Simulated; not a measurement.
# Tl2SiF6: a trial structure relaxed, part 3 of 4

Where does Tl2SiF6 go from the start given, K2TeCl6 type (I4/mmm, No. 139)?

DFT PBE, scalar-relativistic, plane waves, PAW. Earlier steps stand in the parts before.

## 4. Relaxing cell and atoms

Contents of input.yaml:

```yaml
crystal:
  lattice:
    - [0.0, 4.3297983242, 4.3297983242]
    - [4.3297983242, 0.0, 4.3297983242]
    - [4.3297983242, 4.3297983242, 0.0]
  atoms:
    - { symbol: Tl, position: [0.25, 0.25, 0.25] }
    - { symbol: Tl, position: [0.75, 0.75, 0.75] }
    - { symbol: Si, position: [0.0, 0.0, 0.0] }
    - { symbol: F, position: [0.1984991247, 0.1984991247, 0.8015008753] }
    - { symbol: F, position: [0.8015008753, 0.8015008753, 0.1984991247] }
    - { symbol: F, position: [0.1984991247, 0.8015008753, 0.1984991247] }
    - { symbol: F, position: [0.1984991247, 0.8015008753, 0.8015008753] }
    - { symbol: F, position: [0.8015008753, 0.1984991247, 0.8015008753] }
    - { symbol: F, position: [0.8015008753, 0.1984991247, 0.1984991247] }
basis:
  ecutwfc: 420
kpoints:
  mp_grid: { grid: [6, 6, 6] }
hamiltonian:
  xc: pbe
scf:
  occupations: { method: gaussian, width: 0.02 }
output:
  forces: true
  stress: true
  eigenvalues: true
relax:
  adjacent_minimum: "off"
  f_tol: 0.01
  max_steps: 80
  cell: { stress_tol: 0.05 }
```

On the command line:

```console
dft run input.yaml --threads 1 --pin off --max-ram 2560MiB --backend cpu --events-out ev --progress --plain --runs-dir out
```

The program printed:

```text
Warning: RAYON_NUM_THREADS=1 ignored (pool sized by the plan → 1); use --threads N
Engine: dft, aarch64-unknown-linux-gnu
Pseudopotentials: kind: paw
Pseudopotential: Tl, paw, valence charge 13, recommended cutoff 420 eV (normal), Tl.paw
Pseudopotential: Si, paw, valence charge 4, recommended cutoff 420 eV (normal), Si.paw
Pseudopotential: F, paw, valence charge 7, recommended cutoff 420 eV (normal), F.paw
Functional definition: PBE
  parameter kappa = 0.804
  parameter beta = 0.06672455060314922
  exchange = pbe_x(kappa = kappa, mu = beta*pi^2/3)
  correlation = pbe_c(beta = beta)
Crystal: 9 atoms, lattice volume = 162.343 Å³
Basis set: ecut = 420 eV, 3143 PW (Γ), exchange–correlation on 90×90×90 points (8 copies of the dense FFT grid, shifted against one another)
Bands: 45, of which v1, the nominal top of the filled ones, is band 36 counted from 1 (35 counted from 0)
Symmetry: 48 space group operations
Space group: Fm-3m (ITA 225), of the structure as read, at distance tolerance 5.5e-5 Å
k-points: 16 of 216
Non-local potential: Tl, projectors of the file, l = 0: 2, l = 1: 2, l = 2: 2, l = 3: 1
Non-local potential: Si, projectors of the file, l = 0: 2, l = 1: 2, l = 2: 2
Non-local potential: F, projectors of the file, l = 0: 2, l = 1: 2, l = 2: 1
PAW form: soft (Blöchl's): semilocal exchange-correlation on the pseudo side does not see the compensation charge
PAW one-centre angular grid: Tl, 590 points (default); XC on 64 Gauss nodes
PAW one-centre angular grid: Si, 110 points (default); XC on 64 Gauss nodes
PAW one-centre angular grid: F, 110 points (default); XC on 64 Gauss nodes
Initial density: superposition of atomic densities (neutral atoms: chi_scale 0, normalization atom), corrected by the library's trained network
Initial wavefunctions: pseudopotential atomic-orbital guess
Functional: x = pbe(κ = 0.804, μ = 0.2195149727645171), c = pbe(β = 0.06672455060314922)
SCF iter   1: F=—  HF=-28381.515738 eV  |F-HF|=—  |Δ(HF+E_count)|=         —  Δρ=8.76e-4  dr2=8.89e-4  ethr=1.77e-3  ⟨swp⟩=6.5  Hψ=3061  notcnv=0  defer=3
preconditioner: auto → Resta (q_TF=auto, 2.383 Å⁻¹)  ε∞=3.5  [insulator: Δε(μ)=4.990 eV  Ē_g=15.602 eV  σ=0.020 eV  W_gap=1.00  n_scr=26 (ndim 8)  ℏωp=24.7 eV  f_vac=0.170  D(μ)=0.00/eV (n_scr^D=0)  ε∞_Penn≈3.5]
SCF iter   2: F=—  HF=-28381.517251 eV  |F-HF|=—  |Δ(HF+E_count)|=   1.51e-3  Δρ=4.33e-4  dr2=2.05e-4  ethr=1.24e-6  ⟨swp⟩=3.0  Hψ=1575  notcnv=0  defer=33
SCF iter   3: F=—  HF=-28381.517547 eV  |F-HF|=—  |Δ(HF+E_count)|=   2.96e-4  Δρ=2.15e-4  dr2=5.90e-5  ethr=2.85e-7  ⟨swp⟩=2.0  Hψ=1050  notcnv=0  defer=33
SCF iter   4: F=—  HF=-28381.517671 eV  |F-HF|=—  |Δ(HF+E_count)|=   1.24e-4  Δρ=4.55e-5  dr2=5.70e-6  ethr=8.19e-8  ⟨swp⟩=2.0  Hψ=998  notcnv=0  defer=33
SCF iter   5: F=—  HF=-28381.517670 eV  |F-HF|=—  |Δ(HF+E_count)|=   1.18e-6  Δρ=1.86e-5  dr2=5.46e-7  ethr=7.91e-9  ⟨swp⟩=2.0  Hψ=992  notcnv=0  defer=33
SCF iter   6: F=-28381.517669 eV  HF=-28381.517669 eV  |F-HF|=2.95e-8  |Δ(HF+E_count)|=   7.60e-8  Δρ=3.43e-6  dr2=2.63e-8  ethr=1.39e-10  ⟨swp⟩=11.1  Hψ=3356  notcnv=0
SCF 1 converged in 6 iterations: F = -28381.517669 eV  dr2 = 2.63e-8
relax step   1: F+E_penalty+E_count = -28381.51766946 eV  Δ(F+E_penalty+E_count) = +0.000e0 eV  max|allowed force component| = 2.333e-2 eV/Å  Δτ_max = 0.0000 Å  P = +0.260 GPa  Ω = 162.343 Å³  (6 SCF iters, dr2 threshold 1.00e-7 eV, accepted)
Crystal: 9 atoms, lattice volume = 164.056 Å³
Initial density: handed on by an earlier stage of this run
Initial wavefunctions: those handed on with the density
iter 1 solved again at ethr=2.49e-6 eV; its pass at ethr=3.10e-3 eV (dr2=1.79e-3 eV) is discarded
SCF iter   1: F=—  HF=-28381.514171 eV  |F-HF|=—  |Δ(HF+E_count)|=         —  Δρ=1.24e-3  dr2=1.79e-3  ethr=2.49e-6  ⟨swp⟩=2.3  Hψ=3245  notcnv=0
preconditioner: auto → Resta (q_TF=auto, 2.378 Å⁻¹)  ε∞=3.5  [insulator: Δε(μ)=5.015 eV  Ē_g=15.565 eV  σ=0.020 eV  W_gap=1.00  n_scr=26 (ndim 8)  ℏωp=24.6 eV  f_vac=0.176  D(μ)=0.00/eV (n_scr^D=0)  ε∞_Penn≈3.5]
SCF iter   2: F=—  HF=-28381.513656 eV  |F-HF|=—  |Δ(HF+E_count)|=   5.15e-4  Δρ=5.99e-4  dr2=4.34e-4  ethr=2.49e-6  ⟨swp⟩=2.3  Hψ=1101  notcnv=0
SCF iter   3: F=—  HF=-28381.513500 eV  |F-HF|=—  |Δ(HF+E_count)|=   1.55e-4  Δρ=2.16e-4  dr2=9.87e-5  ethr=6.03e-7  ⟨swp⟩=2.8  Hψ=1191  notcnv=0
SCF iter   4: F=—  HF=-28381.513513 eV  |F-HF|=—  |Δ(HF+E_count)|=   1.26e-5  Δρ=6.29e-5  dr2=5.65e-6  ethr=1.37e-7  ⟨swp⟩=2.4  Hψ=1096  notcnv=0
SCF iter   5: F=—  HF=-28381.513512 eV  |F-HF|=—  |Δ(HF+E_count)|=   6.34e-7  Δρ=1.70e-5  dr2=5.37e-7  ethr=7.85e-9  ⟨swp⟩=2.8  Hψ=1221  notcnv=0
SCF iter   6: F=-28381.513512 eV  HF=-28381.513512 eV  |F-HF|=5.15e-8  |Δ(HF+E_count)|=   1.70e-7  Δρ=3.38e-6  dr2=3.68e-8  ethr=2.35e-10  ⟨swp⟩=6.8  Hψ=2898  notcnv=0
SCF 2 converged in 6 iterations: F = -28381.513512 eV  dr2 = 3.68e-8
relax step   2: F+E_penalty+E_count = -28381.51351219 eV  Δ(F+E_penalty+E_count) = +4.157e-3 eV  max|allowed force component| = 2.182e-2 eV/Å  Δτ_max = 0.0056 Å  P = -0.009 GPa  Ω = 164.056 Å³  energy of the carried Pulay correction = -4.733e-3 eV  (6 SCF iters, dr2 threshold 1.69e-7 eV, accepted)
Crystal: 9 atoms, lattice volume = 163.547 Å³
iter 1 solved again at ethr=2.52e-7 eV; its pass at ethr=3.10e-3 eV (dr2=1.82e-4 eV) is discarded
SCF iter   1: F=—  HF=-28381.515098 eV  |F-HF|=—  |Δ(HF+E_count)|=         —  Δρ=4.49e-4  dr2=1.92e-4  ethr=2.52e-7  ⟨swp⟩=2.4  Hψ=3069  notcnv=0
preconditioner: auto → Resta (q_TF=auto, 2.380 Å⁻¹)  ε∞=3.5  [insulator: Δε(μ)=4.997 eV  Ē_g=15.568 eV  σ=0.020 eV  W_gap=1.00  n_scr=26 (ndim 8)  ℏωp=24.6 eV  f_vac=0.172  D(μ)=0.00/eV (n_scr^D=0)  ε∞_Penn≈3.5]
SCF iter   2: F=—  HF=-28381.515050 eV  |F-HF|=—  |Δ(HF+E_count)|=   4.80e-5  Δρ=2.09e-4  dr2=4.18e-5  ethr=2.52e-7  ⟨swp⟩=2.0  Hψ=1025  notcnv=0
SCF iter   3: F=—  HF=-28381.514977 eV  |F-HF|=—  |Δ(HF+E_count)|=   7.33e-5  Δρ=7.68e-5  dr2=1.01e-5  ethr=5.80e-8  ⟨swp⟩=2.3  Hψ=1171  notcnv=0
SCF iter   4: F=—  HF=-28381.515077 eV  |F-HF|=—  |Δ(HF+E_count)|=   1.01e-4  Δρ=1.94e-5  dr2=5.47e-7  ethr=1.41e-8  ⟨swp⟩=2.8  Hψ=1165  notcnv=0
SCF iter   5: F=—  HF=-28381.515077 eV  |F-HF|=—  |Δ(HF+E_count)|=   5.91e-8  Δρ=5.19e-6  dr2=4.93e-8  ethr=7.60e-10  ⟨swp⟩=2.4  Hψ=1046  notcnv=0
SCF iter   6: F=-28381.515077 eV  HF=-28381.515077 eV  |F-HF|=4.69e-9  |Δ(HF+E_count)|=   1.14e-8  Δρ=9.90e-7  dr2=3.51e-9  ethr=4.13e-11  ⟨swp⟩=5.9  Hψ=2522  notcnv=0
SCF 3 converged in 6 iterations: F = -28381.515077 eV  dr2 = 3.51e-9
relax step   3: F+E_penalty+E_count = -28381.51507734 eV  Δ(F+E_penalty+E_count) = -1.565e-3 eV  max|allowed force component| = 1.138e-2 eV/Å  Δτ_max = 0.0021 Å  P = +0.036 GPa  Ω = 163.547 Å³  energy of the carried Pulay correction = -3.334e-3 eV  (6 SCF iters, dr2 threshold 2.98e-8 eV, accepted)
Crystal: 9 atoms, lattice volume = 163.542 Å³
iter 1 solved again at ethr=1.31e-8 eV; its pass at ethr=3.10e-3 eV (dr2=9.45e-6 eV) is discarded
SCF iter   1: F=—  HF=-28381.515052 eV  |F-HF|=—  |Δ(HF+E_count)|=         —  Δρ=1.49e-4  dr2=9.54e-6  ethr=1.31e-8  ⟨swp⟩=2.0  Hψ=2567  notcnv=0
preconditioner: auto → Resta (q_TF=auto, 2.380 Å⁻¹)  ε∞=3.5  [insulator: Δε(μ)=5.000 eV  Ē_g=15.567 eV  σ=0.020 eV  W_gap=1.00  n_scr=26 (ndim 8)  ℏωp=24.6 eV  f_vac=0.172  D(μ)=0.00/eV (n_scr^D=0)  ε∞_Penn≈3.5]
SCF iter   2: F=—  HF=-28381.515006 eV  |F-HF|=—  |Δ(HF+E_count)|=   4.61e-5  Δρ=6.33e-5  dr2=1.09e-6  ethr=1.31e-8  ⟨swp⟩=2.2  Hψ=1264  notcnv=0
SCF iter   3: F=—  HF=-28381.515105 eV  |F-HF|=—  |Δ(HF+E_count)|=   9.90e-5  Δρ=3.03e-5  dr2=2.88e-7  ethr=1.51e-9  ⟨swp⟩=2.0  Hψ=771  notcnv=0
SCF iter   4: F=-28381.515105 eV  HF=-28381.515105 eV  |F-HF|=3.46e-9  |Δ(HF+E_count)|=   1.16e-8  Δρ=1.69e-6  dr2=7.59e-9  ethr=1.12e-11  ⟨swp⟩=4.1  Hψ=3279  notcnv=0
SCF 4 converged in 4 iterations: F = -28381.515105 eV  dr2 = 7.59e-9
relax step   4: F+E_penalty+E_count = -28381.51510474 eV  Δ(F+E_penalty+E_count) = -2.741e-5 eV  max|allowed force component| = 5.525e-3 eV/Å  Δτ_max = 0.0007 Å  P = -0.017 GPa  Ω = 163.542 Å³  energy of the carried Pulay correction = -3.318e-3 eV  (4 SCF iters, dr2 threshold 8.10e-9 eV, accepted)
Initial wavefunctions: pseudopotential atomic-orbital guess (no wavefunctions were taken with the density)
iter 1 solved again at ethr=1.09e-7 eV; its pass at ethr=3.10e-3 eV (dr2=7.86e-5 eV) is discarded
SCF iter   1: F=—  HF=-28381.518664 eV  |F-HF|=—  |Δ(HF+E_count)|=         —  Δρ=7.35e-5  dr2=1.27e-6  ethr=1.09e-7  ⟨swp⟩=3.4  Hψ=5282  notcnv=0
preconditioner: auto → Resta (q_TF=auto, 2.380 Å⁻¹)  ε∞=3.5  [insulator: Δε(μ)=5.001 eV  Ē_g=15.568 eV  σ=0.020 eV  W_gap=1.00  n_scr=26 (ndim 8)  ℏωp=24.6 eV  f_vac=0.172  D(μ)=0.00/eV (n_scr^D=0)  ε∞_Penn≈3.5]
SCF iter   2: F=—  HF=-28381.518721 eV  |F-HF|=—  |Δ(HF+E_count)|=   5.65e-5  Δρ=3.14e-5  dr2=3.03e-7  ethr=1.76e-9  ⟨swp⟩=2.1  Hψ=1296  notcnv=0
SCF iter   3: F=—  HF=-28381.518724 eV  |F-HF|=—  |Δ(HF+E_count)|=   3.51e-6  Δρ=1.27e-5  dr2=3.43e-8  ethr=4.21e-10  ⟨swp⟩=2.4  Hψ=919  notcnv=0
SCF iter   4: F=—  HF=-28381.518725 eV  |F-HF|=—  |Δ(HF+E_count)|=   5.46e-7  Δρ=4.11e-7  dr2=5.78e-10  ethr=4.77e-11  ⟨swp⟩=2.0  Hψ=1040  notcnv=0
SCF iter   5: F=-28381.518725 eV  HF=-28381.518725 eV  |F-HF|=4.73e-11  |Δ(HF+E_count)|=  4.00e-11  Δρ=1.22e-7  dr2=5.98e-11  ethr=1.00e-12  ⟨swp⟩=5.3  Hψ=2709  notcnv=0
SCF 5 converged in 5 iterations: F = -28381.518725 eV  dr2 = 5.98e-11
relax step   5: F+E_penalty+E_count = -28381.51872491 eV  Δ(F+E_penalty+E_count) = -3.620e-3 eV  max|allowed force component| = 4.962e-3 eV/Å  Δτ_max = 0.0000 Å  P = +0.029 GPa  Ω = 163.542 Å³  stress off target by 2.90e-2 GPa  SCF on the basis re-selected at this cell (its energy is not comparable with the rows above)  (5 SCF iters)
basis re-selected at this cell: Δ(F+E_penalty+E_count) = -3.620e-3 eV, ΔP = +0.046 GPa vs the last step (what re-selecting the basis moved, of the pressure what is left beyond the Pulay correction that the steps carried, after the strain that the cell walked since its last selection, with what the two solves' SCF thresholds leave and, on support functions, any second-order correction that the steps lacked; it is no measure of the basis error at this ecutwfc). This SCF's stress stands 2.90e-2 GPa from its target on what of the cell is left free (relax.cell.stress_tol is 5.00e-2 GPa) and its largest allowed force component is 4.96e-3 eV/Å (relax.f_tol is 1.00e-2 eV/Å): within both
SCF converged after 5 iterations
Free energy (F): -28381.518725 eV
Harris-Foulkes:  -28381.518725 eV  (|F-HF|=4.73e-11)
Internal energy: -28381.518725 eV  (E = F + TS)
E sigma→0 (E₀):  -28381.518725 eV
Fermi energy:    4.135537 eV
--- Per-component energies (eV) ---
  E_band       = -392.572646
  E_kinetic    = 1951.864497
  E_local      = -6537.622981  (includes V_loc(G=0)·N_el)
  E_nonlocal   = 1097.276218
  E_hartree    = 2489.708904
  E_xc         = -998.161065
  E_vxc        = -947.344585  (∫ρ·V_xc dr)
  E_paw        = -22039.155903  (= ΣΔE_a)
  E_vpaw       = -936.175661  (= ΣTr[D̂ρ^β])
  E_aug_tail   = 0.012342  (compensation charges beyond the density's cutoff)
  E_ewald      = -4345.440736
  E_smearing   = -0.000000  (= −TS)
  E_closure    = 0.000000  (closes the sum)
  Σ components = -28381.518725   (vs F -28381.518725, Δ=0.00e0)
--- Forces (eV/Å), atoms counted from 1 ---
  atom   1  Tl    -0.00000000    -0.00000000    -0.00000000
  atom   2  Tl    -0.00000000     0.00000000     0.00000000
  atom   3  Si     0.00000000    -0.00000000     0.00000000
  atom   4  F      0.00000000     0.00000000    -0.00496169
  atom   5  F     -0.00000000    -0.00000000     0.00496169
  atom   6  F      0.00000000    -0.00496169     0.00000000
  atom   7  F      0.00496169    -0.00000000    -0.00000000
  atom   8  F     -0.00000000     0.00496169    -0.00000000
  atom   9  F     -0.00496169     0.00000000     0.00000000
  max |Σ_I F_I| component: 7.81e-18 eV/Å
--- Stress (GPa, compression-positive) ---
        0.028994       0.000000       0.000000
        0.000000       0.028994       0.000000
        0.000000       0.000000       0.028994
  P = ⅓ Tr σ = 0.0290 GPa (0.290 kbar)
--- Band table (eV; the first three rows and the last of 16) ---
  k-point 0: bands = ["-20.6189", "-19.4465", "-19.4465", "-19.4465", "-18.9585", "-18.9585", "-6.3805", "-6.3805", "-6.3362", "-6.3362", "-6.3362", "-6.3165", "-6.3165", "-6.3165", "-6.2893", "-6.2893", "-4.8885", "-2.7348", "-2.7348", "-2.7348", "-1.7655", "-1.7655", "-1.7655", "-0.7369", "-0.7369", "-0.5001", "0.0656", "0.0656", "0.0656", "0.1047", "0.1047", "0.1047", "0.4272", "0.9019", "0.9019", "0.9019", "8.3665", "8.3665", "8.3665", "9.9067", "9.9067", "9.9067", "10.5879", "13.5278", "13.5278"]
  k-point 1: bands = ["-20.6155", "-19.4506", "-19.4454", "-19.4454", "-18.9597", "-18.9597", "-6.3766", "-6.3766", "-6.3407", "-6.3385", "-6.3385", "-6.3212", "-6.3212", "-6.3204", "-6.2975", "-6.2975", "-4.8577", "-2.7423", "-2.7071", "-2.7071", "-1.8669", "-1.7208", "-1.7208", "-0.8372", "-0.7579", "-0.7579", "0.0329", "0.0329", "0.1042", "0.1042", "0.1140", "0.4192", "0.6516", "0.8856", "0.8856", "0.8905", "8.2166", "8.3895", "8.3895", "9.2564", "9.6591", "9.6591", "11.2151", "13.0898", "13.7019"]
  k-point 2: bands = ["-20.6085", "-19.4587", "-19.4432", "-19.4432", "-18.9622", "-18.9622", "-6.3657", "-6.3657", "-6.3475", "-6.3442", "-6.3442", "-6.3304", "-6.3294", "-6.3294", "-6.3166", "-6.3166", "-4.7936", "-2.7548", "-2.6487", "-2.6487", "-2.0400", "-1.6265", "-1.6265", "-1.1911", "-0.7975", "-0.7975", "-0.0683", "-0.0683", "0.1320", "0.1320", "0.1341", "0.6964", "0.8534", "0.8534", "0.8678", "1.2036", "7.9613", "8.4686", "8.4923", "8.4923", "9.1795", "9.1795", "11.9052", "12.7928", "14.4158"]
  k-point 15: bands = ["-20.6004", "-19.4517", "-19.4494", "-19.4484", "-18.9711", "-18.9589", "-6.3894", "-6.3760", "-6.3586", "-6.3557", "-6.3551", "-6.3468", "-6.3353", "-6.3205", "-6.3182", "-6.3047", "-4.7155", "-2.6669", "-2.6476", "-2.6338", "-2.1622", "-1.8768", "-1.4164", "-0.9494", "-0.9144", "-0.7862", "-0.4066", "-0.1160", "0.0722", "0.0722", "0.0755", "0.7730", "0.8115", "0.8814", "1.3395", "1.5561", "6.8560", "7.4279", "8.1353", "9.1969", "9.7125", "10.0580", "12.2286", "12.5707", "14.7897"]
--- Relaxed structure (4 steps of the walk, 4 accepted, 1 SCFs on fresh bases) ---
  F+E_penalty+E_count = -28381.51872491 eV   max|allowed force component| = 4.962e-3 eV/Å   (the final SCF, on the basis selected at the relaxed cell)
  cell:  # Å, volume = 163.5418 Å³
    - [1.063963324555786e-87, 4.3404314857180735, 4.3404314857180735]
    - [4.3404314857180735, -4.1399897767276674e-35, 4.3404314857180735]
    - [4.3404314857180735, 4.3404314857180735, 8.598440305511308e-35]
  atoms:
    - { symbol: Tl, position: [0.25, 0.25, 0.25] }
    - { symbol: Tl, position: [0.7500000000000001, 0.7500000000000001, 0.7500000000000001] }
    - { symbol: Si, position: [-1.6693651625384228e-20, -2.7822752708973554e-20, 5.5645505417947716e-21] }
    - { symbol: F, position: [0.1981704467589587, 0.1981704467589587, 0.8018295532410413] }
    - { symbol: F, position: [0.8018295532410415, 0.8018295532410415, 0.19817044675895845] }
    - { symbol: F, position: [0.19817044675895867, 0.8018295532410413, 0.19817044675895867] }
    - { symbol: F, position: [0.19817044675895845, 0.8018295532410415, 0.8018295532410415] }
    - { symbol: F, position: [0.8018295532410415, 0.19817044675895845, 0.8018295532410415] }
    - { symbol: F, position: [0.8018295532410413, 0.19817044675895867, 0.19817044675895867] }
```

Wall time 37 s (1 thread of Arm Neoverse V1, shared host); peak memory 0.45 GiB.

Step by step:

| step | energy from step 1 (eV/cell) | largest force component (eV/Å) | pressure (GPa) | volume (Å³) |
| --- | --- | --- | --- | --- |
| 1 | 0.0000 | 0.0233 | 0.26 | 162.34 |
| 2 | 0.0042 | 0.0218 | -0.01 | 164.06 |
| 3 | 0.0026 | 0.0114 | 0.04 | 163.55 |
| 4 | 0.0026 | 0.0055 | -0.02 | 163.54 |
| 5 | -0.0011 | 0.0050 | 0.03 | 163.54 |

Step 1 is the start. Step 5 repeats the geometry before it on a plane-wave basis chosen anew for that cell, so its energy need not be comparable with the rows above. The walk judges its steps with a correction for the finite basis (Pulay term) that this column leaves out, so accepted steps can climb here and lower ones be refused.

Lengths and angles in the start's conventional setting:

|  | before | after | change |
| --- | --- | --- | --- |
| a (Å) | 8.660 | 8.681 | +0.2 % |
| b (Å) | 8.660 | 8.681 | +0.2 % |
| c (Å) | 8.660 | 8.681 | +0.2 % |
| volume (Å³/atom) | 18.04 | 18.17 | +0.7 % |
| shortest distance (Å) | 1.719 | 1.720 | +0.1 % |
| space group (0.01 Å) | Fm-3m | Fm-3m | same |

The run keeps the 48 symmetry operations of the start, so it could not have lowered the symmetry.

[end of part 3 of 4]
